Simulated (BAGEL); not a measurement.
# HF/STO-3G (density fitting with qzvpp-jkfit) run of CH5MgNS (SMILES C[S][Mg][NH2])

Aim: the vertical singlet–triplet gap of CH5MgNS at HF/STO-3G (density fitting with qzvpp-jkfit), from 2 runs. 

Program for the calculation: BAGEL 1.2.2.

1 further run of the same task is left out (set aside as unsound or not needed).

## Step 1: The molecule

CH5MgNS: 9 atoms, total charge 0, spin state singlet. As SMILES, `C[S][Mg][NH2]`. The coordinates come from a PBE0-D4/def2-TZVP relaxation.

Bond lengths: C1–S2 1.827 Å, S2–Mg3 2.288 Å, Mg3–N4 1.881 Å, C1–H5 1.090 Å, C1–H6 1.090 Å, C1–H7 1.090 Å, N4–H8 1.009 Å, N4–H9 1.009 Å. Some angles: C1–S2–Mg3 103.6°, S2–Mg3–N4 179.8°, S2–C1–H5 111.9°, S2–C1–H6 112.0°, S2–C1–H7 107.0°, Mg3–N4–H8 126.4°, Mg3–N4–H9 126.4°, H5–C1–H6 109.5°, H5–C1–H7 108.1°, H6–C1–H7 108.1°.

## Step 2: A single-point energy at HF/STO-3G (density fitting with qzvpp-jkfit)

The input, input.json:

```json
{ "bagel" : [

{
  "title" : "molecule",
  "basis" : "sto-3g",
  "df_basis" : "qzvpp-jkfit",
  "angstrom" : "true",
  "geometry" : [
    { "atom" : "C", "xyz" : [       0.433200,       1.305100,      -1.664000 ] },
    { "atom" : "S", "xyz" : [       1.635500,       0.348000,      -0.675900 ] },
    { "atom" : "Mg", "xyz" : [       0.328000,      -0.744100,       0.851300 ] },
    { "atom" : "N", "xyz" : [      -0.751200,      -1.639200,       2.105800 ] },
    { "atom" : "H", "xyz" : [      -0.271900,       0.658200,      -2.185700 ] },
    { "atom" : "H", "xyz" : [      -0.114700,       2.024200,      -1.055200 ] },
    { "atom" : "H", "xyz" : [       1.002600,       1.858100,      -2.411100 ] },
    { "atom" : "H", "xyz" : [      -1.164700,      -2.553000,       1.996000 ] },
    { "atom" : "H", "xyz" : [      -1.008400,      -1.303400,       3.021800 ] }
  ]
},

{ "title" : "hf" },

{ "title" : "print", "file" : "orbitals.molden", "orbitals" : "true" }

]}
```

Command:

```sh
$ BAGEL_NUM_THREADS=1 BAGEL input.json > input.out
```

Standard output:

```text
* using 1 threads per process

  ===============================================================
  ===============================================================

  *** Geometry ***

  { "atom" : "C", "xyz" : [      0.818629,      2.466282,     -3.144504 ] },
  { "atom" : "S", "xyz" : [      3.090647,      0.657625,     -1.277266 ] },
  { "atom" : "Mg", "xyz" : [      0.619830,     -1.406145,      1.608724 ] },
  { "atom" : "N", "xyz" : [     -1.419562,     -3.097639,      3.979385 ] },
  { "atom" : "H", "xyz" : [     -0.513817,      1.243818,     -4.130374 ] },
  { "atom" : "H", "xyz" : [     -0.216752,      3.825184,     -1.994039 ] },
  { "atom" : "H", "xyz" : [      1.894639,      3.511300,     -4.556319 ] },
  { "atom" : "H", "xyz" : [     -2.200964,     -4.824471,      3.771893 ] },
  { "atom" : "H", "xyz" : [     -1.905600,     -2.463069,      5.710374 ] },

  Number of auxiliary basis functions:      482

  Since a DF basis is specified, we compute 2- and 3-index integrals:
    o Being stored without compression. Storage requirement is 0.004 GB

  Number of basis functions:       33
  Number of electrons      :       46

    * METHOD: MOLECULE                             0.15

  *** RHF ***

  === Nuclear Repulsion ===
   171.4995661147

      * DIIS with orbital gradients will be used.

  === RHF iteration (sto-3g) ===
      0       -684.30367293          0.01528210           0.02
      1       -684.38871808          0.00379242           0.02
      2       -684.39422869          0.00081780           0.02
      3       -684.39466529          0.00011967           0.02
      4       -684.39467463          0.00003046           0.02
      5       -684.39467527          0.00000689           0.02
      6       -684.39467531          0.00000091           0.02
      7       -684.39467531          0.00000020           0.02
      8       -684.39467531          0.00000006           0.02
      9       -684.39467531          0.00000002           0.02
     10       -684.39467531          0.00000000           0.02
    * SCF iteration converged.

    * Permanent dipole moment:
           (    0.377111,     0.282152,    -0.399092) a.u.

    * METHOD: HF                                   0.30

    * METHOD: PRINT                                0.00

  ===============================================================
```

It took 0.75 s on 1 thread of Arm Neoverse V2, shared host; peak memory 0.083 GiB.

## Step 3: The triplet at the same level

The input, hf.json:

```json
{ "bagel": [

{
  "title": "molecule",
  "basis": "sto-3g",
  "df_basis": "qzvpp-jkfit",
  "angstrom": true,
  "geometry": [
    { "atom": "C", "xyz": [    0.433200,    1.305100,   -1.664000 ] },
    { "atom": "S", "xyz": [    1.635500,    0.348000,   -0.675900 ] },
    { "atom": "Mg", "xyz": [    0.328000,   -0.744100,    0.851300 ] },
    { "atom": "N", "xyz": [   -0.751200,   -1.639200,    2.105800 ] },
    { "atom": "H", "xyz": [   -0.271900,    0.658200,   -2.185700 ] },
    { "atom": "H", "xyz": [   -0.114700,    2.024200,   -1.055200 ] },
    { "atom": "H", "xyz": [    1.002600,    1.858100,   -2.411100 ] },
    { "atom": "H", "xyz": [   -1.164700,   -2.553000,    1.996000 ] },
    { "atom": "H", "xyz": [   -1.008400,   -1.303400,    3.021800 ] }
  ]
},
{ "title": "uhf", "nopen": 2 },
{ "title": "print", "file": "orbitals.molden", "orbitals": true }

]}
```

Command:

```sh
$ BAGEL_NUM_THREADS=1 BAGEL hf.json > hf.out
```

Standard output:

```text
* using 1 threads per process

  ===============================================================
  ===============================================================

  *** Geometry ***

  { "atom" : "C", "xyz" : [      0.818629,      2.466282,     -3.144504 ] },
  { "atom" : "S", "xyz" : [      3.090647,      0.657625,     -1.277266 ] },
  { "atom" : "Mg", "xyz" : [      0.619830,     -1.406145,      1.608724 ] },
  { "atom" : "N", "xyz" : [     -1.419562,     -3.097639,      3.979385 ] },
  { "atom" : "H", "xyz" : [     -0.513817,      1.243818,     -4.130374 ] },
  { "atom" : "H", "xyz" : [     -0.216752,      3.825184,     -1.994039 ] },
  { "atom" : "H", "xyz" : [      1.894639,      3.511300,     -4.556319 ] },
  { "atom" : "H", "xyz" : [     -2.200964,     -4.824471,      3.771893 ] },
  { "atom" : "H", "xyz" : [     -1.905600,     -2.463069,      5.710374 ] },

  Number of auxiliary basis functions:      482

  Since a DF basis is specified, we compute 2- and 3-index integrals:
    o Being stored without compression. Storage requirement is 0.004 GB

  Number of basis functions:       33
  Number of electrons      :       46

    * METHOD: MOLECULE                             0.15

  *** Open-shell HF ***

  === Nuclear Repulsion ===
   171.4995661147

      * DIIS with orbital gradients will be used.

  === UHF iteration (sto-3g) ===
      0       -684.04095217          0.03137382           0.04
      1       -684.15576201          0.00788525           0.04
      2       -684.16487514          0.00215299           0.04
      3       -684.16591529          0.00070631           0.04
      4       -684.16622590          0.00012406           0.04
      5       -684.16625436          0.00005873           0.04
      6       -684.16626835          0.00002972           0.04
      7       -684.16627344          0.00001781           0.04
      8       -684.16627544          0.00000493           0.04
      9       -684.16627548          0.00000224           0.04
     10       -684.16627550          0.00000063           0.04
     11       -684.16627551          0.00000032           0.04
     12       -684.16627551          0.00000027           0.04
     13       -684.16627551          0.00000022           0.04
     14       -684.16627551          0.00000017           0.04
     15       -684.16627551          0.00000012           0.04
     16       -684.16627551          0.00000009           0.04
     17       -684.16627551          0.00000005           0.04
     18       -684.16627551          0.00000003           0.04
     19       -684.16627551          0.00000001           0.04
     20       -684.16627551          0.00000001           0.04
    * SCF iteration converged.

    * S^2 (UHF) is 2.0069

    * Permanent dipole moment:
           (   -0.994385,    -1.293849,     1.727302) a.u.

    * METHOD: UHF                                  0.93

    * METHOD: PRINT                                0.00

  ===============================================================
```

Wall time 1.3 s (1 thread of Arm Neoverse V2, shared host); peak memory 0.083 GiB.

## Step 4: What came out

At HF/STO-3G (density fitting with qzvpp-jkfit):

| quantity | value |
| --- | --- |
| singlet: total energy | -684.39468 Eh |
| singlet: dipole moment | 1.57 D |
| singlet: HOMO energy | -5.22 eV |
| singlet: LUMO energy | 9.79 eV |
| singlet: HOMO–LUMO gap | 15.01 eV |
| triplet: total energy | -684.16628 Eh |
| triplet: dipole moment | 6.04 D |
| triplet: ⟨S²⟩ | 2.007 |
| vertical energy of the triplet above the singlet | 6.215 eV |

In words: At this shape the triplet lies 6.22 eV (600 kJ/mol) above the singlet. In a minimal basis such a difference can be off by several eV, whatever the method.
